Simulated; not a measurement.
# CaHI: one candidate structure, part 3 of 4

Aim: relax CaHI from this start, MnNbSi type (P-62m, No. 189), and see where it ends.

DFT PBE, scalar-relativistic, plane waves, PAW. The steps go on from the part before.

**4. The relaxation**

Input file input.yaml:

```yaml
crystal:
  lattice:
    - [9.2036844902, 0.0, 0.0]
    - [-4.6018422451, 7.9706245769, 0.0]
    - [0.0, 0.0, 4.1202243071]
  atoms:
    - { symbol: Ca, position: [0.321407797, 0.0, 0.0] }
    - { symbol: Ca, position: [0.678592203, 0.678592203, 0.0] }
    - { symbol: Ca, position: [0.0, 0.321407797, 0.0] }
    - { symbol: H, position: [0.3662238207, 0.0, 0.5] }
    - { symbol: H, position: [0.6337761793, 0.6337761793, 0.5] }
    - { symbol: H, position: [0.0, 0.3662238207, 0.5] }
    - { symbol: I, position: [0.3333333333, 0.6666666667, 0.0] }
    - { symbol: I, position: [0.6666666667, 0.3333333333, 0.0] }
    - { symbol: I, position: [0.0, 0.0, 0.5] }
basis:
  ecutwfc: 420
kpoints:
  mp_grid: { grid: [6, 6, 8] }
hamiltonian:
  xc: pbe
scf:
  occupations: { method: gaussian, width: 0.02 }
output:
  forces: true
  stress: true
  eigenvalues: true
relax:
  adjacent_minimum: "off"
  f_tol: 0.01
  max_steps: 80
  cell: { stress_tol: 0.05 }
```

Command:

```bash
$ dft run input.yaml --threads 1 --pin off --max-ram 2560MiB --backend cpu --events-out ev --progress --plain --runs-dir out
```

What it wrote:

```text
Warning: RAYON_NUM_THREADS=1 ignored (pool sized by the plan → 1); use --threads N
Engine: dft, x86_64-unknown-linux-gnu
Pseudopotentials: kind: paw
Pseudopotential: Ca, paw, valence charge 10, recommended cutoff 420 eV (normal), Ca.paw
Pseudopotential: H, paw, valence charge 1, recommended cutoff 420 eV (normal), H.paw
Pseudopotential: I, paw, valence charge 17, recommended cutoff 420 eV (normal), I.paw
Functional definition: PBE
  parameter kappa = 0.804
  parameter beta = 0.06672455060314922
  exchange = pbe_x(kappa = kappa, mu = beta*pi^2/3)
  correlation = pbe_c(beta = beta)
Crystal: 9 atoms, lattice volume = 302.256 Å³
Basis set: ecut = 420 eV, 5881 PW (Γ), exchange–correlation on 128×128×60 points (8 copies of the dense FFT grid, shifted against one another)
Bands: 51, of which v1, the nominal top of the filled ones, is band 42 counted from 1 (41 counted from 0)
Symmetry: 12 space group operations
Space group: P-62m (ITA 189), of the structure as read, at distance tolerance 6.7e-5 Å
k-points: 35 of 288 (time reversal used)
Non-local potential: Ca, projectors of the file, l = 0: 3, l = 1: 2, l = 2: 2
Non-local potential: H, projectors of the file, l = 0: 2, l = 1: 1
Non-local potential: I, projectors of the file, l = 0: 2, l = 1: 2, l = 2: 2, l = 3: 2
PAW form: soft (Blöchl's): semilocal exchange-correlation on the pseudo side does not see the compensation charge
PAW one-centre angular grid: Ca, 110 points (default); XC on 64 Gauss nodes
PAW one-centre angular grid: H, 110 points (default); XC on 64 Gauss nodes
PAW one-centre angular grid: I, 590 points (default); XC on 64 Gauss nodes
Initial density: superposition of atomic densities (neutral atoms: chi_scale 0, normalization atom), corrected by the library's trained network
Initial wavefunctions: pseudopotential atomic-orbital guess
Functional: x = pbe(κ = 0.804, μ = 0.2195149727645171), c = pbe(β = 0.06672455060314922)
SCF iter   1: F=—  HF=-28044.353417 eV  |F-HF|=—  |Δ(HF+E_count)|=         —  Δρ=2.83e-3  dr2=4.39e-2  ethr=1.77e-3  ⟨swp⟩=17.0  Hψ=11046  notcnv=0  defer=2
preconditioner: auto → Resta (q_TF=auto, 2.204 Å⁻¹)  ε∞=3.4  [insulator: Δε(μ)=2.457 eV  Ē_g=7.596 eV  σ=0.020 eV  W_gap=1.00  n_scr=68 (ndim 8)  ℏωp=11.7 eV  f_vac=0.210  D(μ)=0.00/eV (n_scr^D=0)  ε∞_Penn≈3.4]
SCF iter   2: F=—  HF=-28044.341434 eV  |F-HF|=—  |Δ(HF+E_count)|=   1.20e-2  Δρ=1.15e-3  dr2=1.05e-2  ethr=5.23e-5  ⟨swp⟩=3.2  Hψ=2682  notcnv=0  defer=121
SCF iter   3: F=—  HF=-28044.338939 eV  |F-HF|=—  |Δ(HF+E_count)|=   2.50e-3  Δρ=3.93e-4  dr2=7.20e-4  ethr=1.25e-5  ⟨swp⟩=3.7  Hψ=2558  notcnv=0  defer=121
SCF iter   4: F=—  HF=-28044.338826 eV  |F-HF|=—  |Δ(HF+E_count)|=   1.12e-4  Δρ=1.53e-4  dr2=1.22e-4  ethr=8.58e-7  ⟨swp⟩=2.0  Hψ=3134  notcnv=0  defer=121
SCF iter   5: F=—  HF=-28044.338860 eV  |F-HF|=—  |Δ(HF+E_count)|=   3.42e-5  Δρ=4.17e-5  dr2=8.65e-6  ethr=1.45e-7  ⟨swp⟩=2.0  Hψ=2070  notcnv=0  defer=121
SCF iter   6: F=—  HF=-28044.339149 eV  |F-HF|=—  |Δ(HF+E_count)|=   2.89e-4  Δρ=1.14e-5  dr2=5.96e-7  ethr=1.03e-8  ⟨swp⟩=2.0  Hψ=3002  notcnv=0  defer=121
SCF iter   7: F=-28044.339150 eV  HF=-28044.339150 eV  |F-HF|=7.12e-8  |Δ(HF+E_count)|=   9.54e-7  Δρ=4.13e-6  dr2=8.52e-8  ethr=1.19e-10  ⟨swp⟩=15.0  Hψ=9066  notcnv=0
SCF 1 converged in 7 iterations: F = -28044.339150 eV  dr2 = 8.52e-8
relax step   1: F+E_penalty+E_count = -28044.33914997 eV  Δ(F+E_penalty+E_count) = +0.000e0 eV  max|allowed force component| = 2.880e-3 eV/Å  Δτ_max = 0.0000 Å  P = +0.180 GPa  Ω = 302.256 Å³  (7 SCF iters, dr2 threshold 1.00e-7 eV, accepted)
Crystal: 9 atoms, lattice volume = 304.934 Å³
Basis set: ecut = 420 eV, 5965 PW (Γ), exchange–correlation on 128×128×60 points (8 copies of the dense FFT grid, shifted against one another)
Initial density: handed on by an earlier stage of this run
Initial wavefunctions: those handed on with the density
iter 1 solved again at ethr=2.85e-6 eV; its pass at ethr=3.10e-3 eV (dr2=2.39e-3 eV) is discarded
SCF iter   1: F=—  HF=-28044.342540 eV  |F-HF|=—  |Δ(HF+E_count)|=         —  Δρ=5.96e-4  dr2=3.20e-3  ethr=2.85e-6  ⟨swp⟩=3.0  Hψ=9842  notcnv=0
preconditioner: auto → Resta (q_TF=auto, 2.201 Å⁻¹)  ε∞=3.3  [insulator: Δε(μ)=2.330 eV  Ē_g=7.626 eV  σ=0.020 eV  W_gap=1.00  n_scr=68 (ndim 8)  ℏωp=11.6 eV  f_vac=0.214  D(μ)=0.00/eV (n_scr^D=0)  ε∞_Penn≈3.3]
SCF iter   2: F=—  HF=-28044.341568 eV  |F-HF|=—  |Δ(HF+E_count)|=   9.72e-4  Δρ=2.89e-4  dr2=7.84e-4  ethr=2.85e-6  ⟨swp⟩=2.0  Hψ=2521  notcnv=0
SCF iter   3: F=—  HF=-28044.341333 eV  |F-HF|=—  |Δ(HF+E_count)|=   2.34e-4  Δρ=9.39e-5  dr2=5.60e-5  ethr=9.33e-7  ⟨swp⟩=2.0  Hψ=2219  notcnv=0
SCF iter   4: F=—  HF=-28044.341635 eV  |F-HF|=—  |Δ(HF+E_count)|=   3.02e-4  Δρ=2.80e-5  dr2=5.51e-6  ethr=6.67e-8  ⟨swp⟩=2.6  Hψ=2845  notcnv=0
SCF iter   5: F=—  HF=-28044.341639 eV  |F-HF|=—  |Δ(HF+E_count)|=   3.90e-6  Δρ=7.94e-6  dr2=4.35e-7  ethr=6.56e-9  ⟨swp⟩=2.0  Hψ=3255  notcnv=0
SCF iter   6: F=-28044.341640 eV  HF=-28044.341640 eV  |F-HF|=8.44e-8  |Δ(HF+E_count)|=   9.96e-7  Δρ=2.60e-6  dr2=4.06e-8  ethr=2.02e-10  ⟨swp⟩=12.4  Hψ=8182  notcnv=0
SCF 2 converged in 6 iterations: F = -28044.341640 eV  dr2 = 4.06e-8
relax step   2: F+E_penalty+E_count = -28044.34164006 eV  Δ(F+E_penalty+E_count) = -2.490e-3 eV  max|allowed force component| = 1.167e-2 eV/Å  Δτ_max = 0.0043 Å  P = +0.071 GPa  Ω = 304.934 Å³  energy of the carried Pulay correction = -4.513e-4 eV  (6 SCF iters, dr2 threshold 1.70e-7 eV, accepted)
Crystal: 9 atoms, lattice volume = 307.081 Å³
Basis set: ecut = 420 eV, 5989 PW (Γ), exchange–correlation on 128×128×60 points (8 copies of the dense FFT grid, shifted against one another)
iter 1 solved again at ethr=4.64e-6 eV; its pass at ethr=3.10e-3 eV (dr2=3.90e-3 eV) is discarded
SCF iter   1: F=—  HF=-28044.343015 eV  |F-HF|=—  |Δ(HF+E_count)|=         —  Δρ=9.33e-4  dr2=4.46e-3  ethr=4.64e-6  ⟨swp⟩=3.1  Hψ=10168  notcnv=0
preconditioner: auto → Resta (q_TF=auto, 2.198 Å⁻¹)  ε∞=3.3  [insulator: Δε(μ)=2.359 eV  Ē_g=7.611 eV  σ=0.020 eV  W_gap=1.00  n_scr=68 (ndim 8)  ℏωp=11.6 eV  f_vac=0.216  D(μ)=0.00/eV (n_scr^D=0)  ε∞_Penn≈3.3]
SCF iter   2: F=—  HF=-28044.341665 eV  |F-HF|=—  |Δ(HF+E_count)|=   1.35e-3  Δρ=4.04e-4  dr2=8.82e-4  ethr=4.64e-6  ⟨swp⟩=2.0  Hψ=2897  notcnv=0
SCF iter   3: F=—  HF=-28044.341443 eV  |F-HF|=—  |Δ(HF+E_count)|=   2.21e-4  Δρ=1.15e-4  dr2=7.25e-5  ethr=1.05e-6  ⟨swp⟩=2.0  Hψ=2514  notcnv=0
SCF iter   4: F=—  HF=-28044.341503 eV  |F-HF|=—  |Δ(HF+E_count)|=   5.91e-5  Δρ=3.14e-5  dr2=7.41e-6  ethr=8.63e-8  ⟨swp⟩=2.0  Hψ=2207  notcnv=0
SCF iter   5: F=—  HF=-28044.341749 eV  |F-HF|=—  |Δ(HF+E_count)|=   2.46e-4  Δρ=1.17e-5  dr2=7.69e-7  ethr=8.82e-9  ⟨swp⟩=2.0  Hψ=3246  notcnv=0
SCF iter   6: F=—  HF=-28044.341749 eV  |F-HF|=—  |Δ(HF+E_count)|=   5.42e-7  Δρ=3.92e-6  dr2=1.01e-7  ethr=9.16e-10  ⟨swp⟩=2.0  Hψ=3237  notcnv=0
SCF iter   7: F=-28044.341750 eV  HF=-28044.341750 eV  |F-HF|=1.15e-8  |Δ(HF+E_count)|=   2.54e-7  Δρ=9.16e-7  dr2=4.14e-9  ethr=1.66e-11  ⟨swp⟩=10.7  Hψ=8222  notcnv=0
SCF 3 converged in 7 iterations: F = -28044.341750 eV  dr2 = 4.14e-9
relax step   3: F+E_penalty+E_count = -28044.34174956 eV  Δ(F+E_penalty+E_count) = -1.095e-4 eV  max|allowed force component| = 1.396e-2 eV/Å  Δτ_max = 0.0129 Å  P = +0.003 GPa  Ω = 307.081 Å³  energy of the carried Pulay correction = -8.059e-4 eV  (7 SCF iters, dr2 threshold 1.40e-8 eV, accepted)
Crystal: 9 atoms, lattice volume = 307.011 Å³
iter 1 solved again at ethr=3.61e-7 eV; its pass at ethr=3.10e-3 eV (dr2=3.03e-4 eV) is discarded
SCF iter   1: F=—  HF=-28044.341665 eV  |F-HF|=—  |Δ(HF+E_count)|=         —  Δρ=3.25e-4  dr2=3.48e-4  ethr=3.61e-7  ⟨swp⟩=3.0  Hψ=8730  notcnv=0
preconditioner: auto → Resta (q_TF=auto, 2.198 Å⁻¹)  ε∞=3.3  [insulator: Δε(μ)=2.352 eV  Ē_g=7.582 eV  σ=0.020 eV  W_gap=1.00  n_scr=68 (ndim 8)  ℏωp=11.6 eV  f_vac=0.215  D(μ)=0.00/eV (n_scr^D=0)  ε∞_Penn≈3.3]
SCF iter   2: F=—  HF=-28044.341562 eV  |F-HF|=—  |Δ(HF+E_count)|=   1.03e-4  Δρ=1.42e-4  dr2=6.80e-5  ethr=3.61e-7  ⟨swp⟩=2.0  Hψ=2222  notcnv=0
SCF iter   3: F=—  HF=-28044.341595 eV  |F-HF|=—  |Δ(HF+E_count)|=   3.35e-5  Δρ=3.52e-5  dr2=5.60e-6  ethr=8.09e-8  ⟨swp⟩=2.0  Hψ=2593  notcnv=0
SCF iter   4: F=—  HF=-28044.341837 eV  |F-HF|=—  |Δ(HF+E_count)|=   2.42e-4  Δρ=6.80e-6  dr2=3.95e-7  ethr=6.67e-9  ⟨swp⟩=2.0  Hψ=2284  notcnv=0
SCF iter   5: F=—  HF=-28044.341837 eV  |F-HF|=—  |Δ(HF+E_count)|=   3.48e-7  Δρ=2.16e-6  dr2=3.19e-8  ethr=4.71e-10  ⟨swp⟩=2.0  Hψ=2442  notcnv=0
SCF iter   6: F=-28044.341837 eV  HF=-28044.341837 eV  |F-HF|=1.00e-9  |Δ(HF+E_count)|=   3.82e-8  Δρ=6.79e-7  dr2=1.76e-9  ethr=1.45e-11  ⟨swp⟩=9.0  Hψ=7790  notcnv=0
SCF 4 converged in 6 iterations: F = -28044.341837 eV  dr2 = 1.76e-9
relax step   4: F+E_penalty+E_count = -28044.34183700 eV  Δ(F+E_penalty+E_count) = -8.744e-5 eV  max|allowed force component| = 6.075e-3 eV/Å  Δτ_max = 0.0049 Å  P = -0.019 GPa  Ω = 307.011 Å³  energy of the carried Pulay correction = -7.946e-4 eV  (6 SCF iters, dr2 threshold 1.22e-8 eV, accepted)
Initial wavefunctions: pseudopotential atomic-orbital guess (no wavefunctions were taken with the density)
iter 1 solved again at ethr=4.02e-7 eV; its pass at ethr=3.10e-3 eV (dr2=3.38e-4 eV) is discarded
SCF iter   1: F=—  HF=-28044.321070 eV  |F-HF|=—  |Δ(HF+E_count)|=         —  Δρ=3.21e-4  dr2=9.01e-6  ethr=4.02e-7  ⟨swp⟩=4.3  Hψ=15696  notcnv=0
preconditioner: auto → Resta (q_TF=auto, 2.198 Å⁻¹)  ε∞=3.3  [insulator: Δε(μ)=2.345 eV  Ē_g=7.581 eV  σ=0.020 eV  W_gap=1.00  n_scr=68 (ndim 8)  ℏωp=11.6 eV  f_vac=0.215  D(μ)=0.00/eV (n_scr^D=0)  ε∞_Penn≈3.3]
SCF iter   2: F=—  HF=-28044.334842 eV  |F-HF|=—  |Δ(HF+E_count)|=   1.38e-2  Δρ=1.62e-4  dr2=2.01e-6  ethr=1.07e-8  ⟨swp⟩=3.0  Hψ=3380  notcnv=0
SCF iter   3: F=—  HF=-28044.342146 eV  |F-HF|=—  |Δ(HF+E_count)|=   7.30e-3  Δρ=3.83e-5  dr2=2.98e-7  ethr=2.39e-9  ⟨swp⟩=3.0  Hψ=3049  notcnv=0
SCF iter   4: F=—  HF=-28044.342603 eV  |F-HF|=—  |Δ(HF+E_count)|=   4.57e-4  Δρ=9.47e-6  dr2=3.55e-8  ethr=3.55e-10  ⟨swp⟩=2.0  Hψ=2310  notcnv=0
SCF iter   5: F=—  HF=-28044.342628 eV  |F-HF|=—  |Δ(HF+E_count)|=   2.52e-5  Δρ=3.15e-6  dr2=8.92e-9  ethr=4.23e-11  ⟨swp⟩=2.0  Hψ=3255  notcnv=0
SCF iter   6: F=—  HF=-28044.342631 eV  |F-HF|=—  |Δ(HF+E_count)|=   2.75e-6  Δρ=7.10e-7  dr2=1.83e-9  ethr=1.06e-11  ⟨swp⟩=2.0  Hψ=3255  notcnv=0
SCF iter   7: F=—  HF=-28044.342631 eV  |F-HF|=—  |Δ(HF+E_count)|=   1.06e-7  Δρ=2.58e-7  dr2=7.53e-10  ethr=2.18e-12  ⟨swp⟩=2.0  Hψ=2290  notcnv=0
SCF iter   8: F=—  HF=-28044.342631 eV  |F-HF|=—  |Δ(HF+E_count)|=   3.06e-9  Δρ=1.68e-7  dr2=3.10e-10  ethr=1.00e-12  ⟨swp⟩=2.0  Hψ=2184  notcnv=0
SCF iter   9: F=—  HF=-28044.342631 eV  |F-HF|=—  |Δ(HF+E_count)|=  5.02e-10  Δρ=1.18e-7  dr2=1.72e-10  ethr=1.00e-12  ⟨swp⟩=1.8  Hψ=1882  notcnv=0
SCF iter  10: F=-28044.342631 eV  HF=-28044.342631 eV  |F-HF|=7.28e-12  |Δ(HF+E_count)|=  5.75e-10  Δρ=6.79e-8  dr2=1.23e-11  ethr=1.00e-12  ⟨swp⟩=4.6  Hψ=7375  notcnv=0
SCF 5 converged in 10 iterations: F = -28044.342631 eV  dr2 = 1.23e-11
relax step   5: F+E_penalty+E_count = -28044.34263096 eV  Δ(F+E_penalty+E_count) = -7.940e-4 eV  max|allowed force component| = 6.062e-3 eV/Å  Δτ_max = 0.0000 Å  P = -0.018 GPa  Ω = 307.011 Å³  stress off target by 3.22e-2 GPa  SCF on the basis re-selected at this cell (its energy is not comparable with the rows above)  (10 SCF iters)
basis re-selected at this cell: Δ(F+E_penalty+E_count) = -7.940e-4 eV, ΔP = +0.001 GPa vs the last step (what re-selecting the basis moved, of the pressure what is left beyond the Pulay correction that the steps carried, after the strain that the cell walked since its last selection, with what the two solves' SCF thresholds leave and, on support functions, any second-order correction that the steps lacked; it is no measure of the basis error at this ecutwfc). This SCF's stress stands 3.22e-2 GPa from its target on what of the cell is left free (relax.cell.stress_tol is 5.00e-2 GPa) and its largest allowed force component is 6.06e-3 eV/Å (relax.f_tol is 1.00e-2 eV/Å): within both
SCF converged after 10 iterations
Free energy (F): -28044.342631 eV
Harris-Foulkes:  -28044.342631 eV  (|F-HF|=7.28e-12)
Internal energy: -28044.342631 eV  (E = F + TS)
E sigma→0 (E₀):  -28044.342631 eV
Fermi energy:    4.132913 eV
--- Per-component energies (eV) ---
  E_band       = -1829.310923
  E_kinetic    = 1438.372665
  E_local      = -10045.251011  (includes V_loc(G=0)·N_el)
  E_nonlocal   = -75.846983
  E_hartree    = 4617.892204
  E_xc         = -822.358848
  E_vxc        = -933.254348  (∫ρ·V_xc dr)
  E_paw        = -17027.483658  (= ΣΔE_a)
  E_vpaw       = -1449.111731  (= ΣTr[D̂ρ^β])
  E_aug_tail   = -0.003627  (compensation charges beyond the density's cutoff)
  E_ewald      = -6129.663372
  E_smearing   = -0.000000  (= −TS)
  E_closure    = 0.000000  (closes the sum)
  Σ components = -28044.342631   (vs F -28044.342631, Δ=0.00e0)
--- Forces (eV/Å), atoms counted from 1 ---
  atom   1  Ca     0.00606172    -0.00000000    -0.00000000
  atom   2  Ca    -0.00303086    -0.00524960    -0.00000000
  atom   3  Ca    -0.00303086     0.00524960    -0.00000000
  atom   4  H     -0.00359545    -0.00000000     0.00000000
  atom   5  H      0.00179773     0.00311375     0.00000000
  atom   6  H      0.00179773    -0.00311375    -0.00000000
  atom   7  I     -0.00000000    -0.00000000     0.00000000
  atom   8  I     -0.00000000     0.00000000    -0.00000000
  atom   9  I      0.00000000    -0.00000000    -0.00000000
  max |Σ_I F_I| component: 2.82e-18 eV/Å
--- Stress (GPa, compression-positive) ---
       -0.010988       0.000000      -0.000000
       -0.000000      -0.010988      -0.000000
       -0.000000      -0.000000      -0.032171
  P = ⅓ Tr σ = -0.0180 GPa (-0.180 kbar)
--- Band table (eV; the first three rows and the last of 35) ---
  k-point 0: bands = ["-41.8147", "-41.8137", "-41.8137", "-41.8054", "-41.8054", "-41.1538", "-41.1538", "-41.1537", "-41.1537", "-41.0724", "-41.0724", "-41.0724", "-41.0724", "-41.0503", "-41.0503", "-37.5747", "-37.5746", "-37.5746", "-18.6884", "-18.6835", "-18.6835", "-18.6711", "-18.6648", "-18.6648", "-18.3544", "-18.3540", "-18.3540", "-9.5298", "-8.8884", "-8.8299", "-0.3748", "-0.3748", "0.3676", "0.3676", "0.6792", "0.6792", "0.9671", "1.4104", "1.9358", "1.9358", "2.5122", "2.5168", "5.3094", "5.8596", "5.8596", "6.9549", "7.1850", "7.1850", "7.3609", "7.4250", "7.4250"]
  k-point 1: bands = ["-41.8145", "-41.8138", "-41.8138", "-41.8054", "-41.8054", "-41.1538", "-41.1538", "-41.1537", "-41.1537", "-41.0724", "-41.0724", "-41.0724", "-41.0724", "-41.0502", "-41.0502", "-37.5743", "-37.5741", "-37.5741", "-18.6875", "-18.6828", "-18.6828", "-18.6705", "-18.6643", "-18.6643", "-18.3648", "-18.3643", "-18.3643", "-9.4955", "-8.8604", "-8.8027", "-0.2664", "-0.2664", "0.4175", "0.4175", "0.7146", "0.7146", "0.9210", "1.0763", "2.0005", "2.0005", "2.1866", "2.3430", "5.5807", "5.8989", "5.8989", "6.9373", "6.9373", "7.0998", "7.2586", "7.2586", "7.3824"]
  k-point 2: bands = ["-41.8142", "-41.8138", "-41.8138", "-41.8054", "-41.8054", "-41.1538", "-41.1538", "-41.1537", "-41.1537", "-41.0725", "-41.0725", "-41.0725", "-41.0725", "-41.0499", "-41.0499", "-37.5732", "-37.5730", "-37.5730", "-18.6854", "-18.6810", "-18.6810", "-18.6691", "-18.6629", "-18.6629", "-18.3897", "-18.3890", "-18.3890", "-9.4100", "-8.7911", "-8.7353", "0.0105", "0.0105", "0.1731", "0.5472", "0.5472", "0.8019", "0.8019", "0.8980", "1.5226", "2.1612", "2.1612", "2.3200", "5.9655", "5.9655", "6.0060", "6.6569", "6.6569", "6.7717", "6.7717", "7.2057", "7.3356"]
  k-point 34: bands = ["-41.8139", "-41.8139", "-41.8138", "-41.8054", "-41.8054", "-41.1538", "-41.1537", "-41.1537", "-41.1537", "-41.0725", "-41.0725", "-41.0725", "-41.0725", "-41.0495", "-41.0495", "-37.5716", "-37.5716", "-37.5716", "-18.6804", "-18.6797", "-18.6797", "-18.6641", "-18.6641", "-18.6606", "-18.4244", "-18.4238", "-18.4238", "-9.2813", "-8.6616", "-8.6616", "-0.7019", "0.3351", "0.3351", "0.6670", "0.6973", "0.6973", "0.8285", "0.8285", "1.0439", "2.2288", "2.7632", "2.7632", "5.8911", "5.8911", "6.3464", "6.4140", "6.4148", "6.4148", "6.8319", "7.1209", "7.1209"]
--- Relaxed structure (4 steps of the walk, 4 accepted, 1 SCFs on fresh bases) ---
  F+E_penalty+E_count = -28044.34263096 eV   max|allowed force component| = 6.062e-3 eV/Å   (the final SCF, on the basis selected at the relaxed cell)
  cell:  # Å, volume = 307.0109 Å³
    - [9.270541331779622, -2.641256400836433e-34, 1.6507852505227706e-34]
    - [-4.635270665889811, 8.028524300154777, 1.2385678187949952e-18]
    - [7.3900898300688e-35, 6.402480989722041e-19, 4.124895479050545]
  atoms:
    - { symbol: Ca, position: [0.32262194830627056, 1.2091088410095041e-20, -6.936518428482652e-35] }
    - { symbol: Ca, position: [0.6773780516937296, 0.6773780516937294, -4.346135727214131e-20] }
    - { symbol: Ca, position: [-2.7755575615628914e-17, 0.3226219483062705, 4.346135727214134e-20] }
    - { symbol: H, position: [0.3660948336077797, 1.2091088410095053e-20, 0.49999999999999994] }
    - { symbol: H, position: [0.6339051663922202, 0.63390516639222, 0.49999999999999994] }
    - { symbol: H, position: [-1.9936668154565505e-20, 0.3660948336077797, 0.49999999999999994] }
    - { symbol: I, position: [0.3333333333333333, 0.6666666666666667, 9.62964972193618e-35] }
    - { symbol: I, position: [0.6666666666666667, 0.3333333333333333, 1.2037062152420224e-35] }
    - { symbol: I, position: [2.700837519256616e-20, 1.2091088410095083e-20, 0.49999999999999994] }
```

It took 3.1 min on 1 thread of Intel Xeon 6975P-C (Granite Rapids), shared host; peak memory 0.77 GiB.

The steps of the relaxation:

| step | energy from step 1 (eV/cell) | largest force component (eV/Å) | pressure (GPa) | volume (Å³) |
| --- | --- | --- | --- | --- |
| 1 | 0.0000 | 0.0029 | 0.18 | 302.26 |
| 2 | -0.0025 | 0.0117 | 0.07 | 304.93 |
| 3 | -0.0026 | 0.0140 | 0.00 | 307.08 |
| 4 | -0.0027 | 0.0061 | -0.02 | 307.01 |
| 5 | -0.0035 | 0.0061 | -0.02 | 307.01 |

Step 1 is the start. Step 5 repeats the geometry before it on a plane-wave basis chosen anew for that cell, so its energy need not be comparable with the rows above.

|  | before | after | change |
| --- | --- | --- | --- |
| a (Å) | 9.204 | 9.271 | +0.7 % |
| b (Å) | 9.204 | 9.271 | +0.7 % |
| c (Å) | 4.120 | 4.125 | +0.1 % |
| volume (Å³/atom) | 33.58 | 34.11 | +1.6 % |
| shortest distance (Å) | 2.101 | 2.101 | 0.0 % |
| space group (0.01 Å) | P-62m | P-62m | same |

The run keeps the 12 symmetry operations of the start, so it could not have lowered the symmetry.

(Continued in part 4 of 4.)
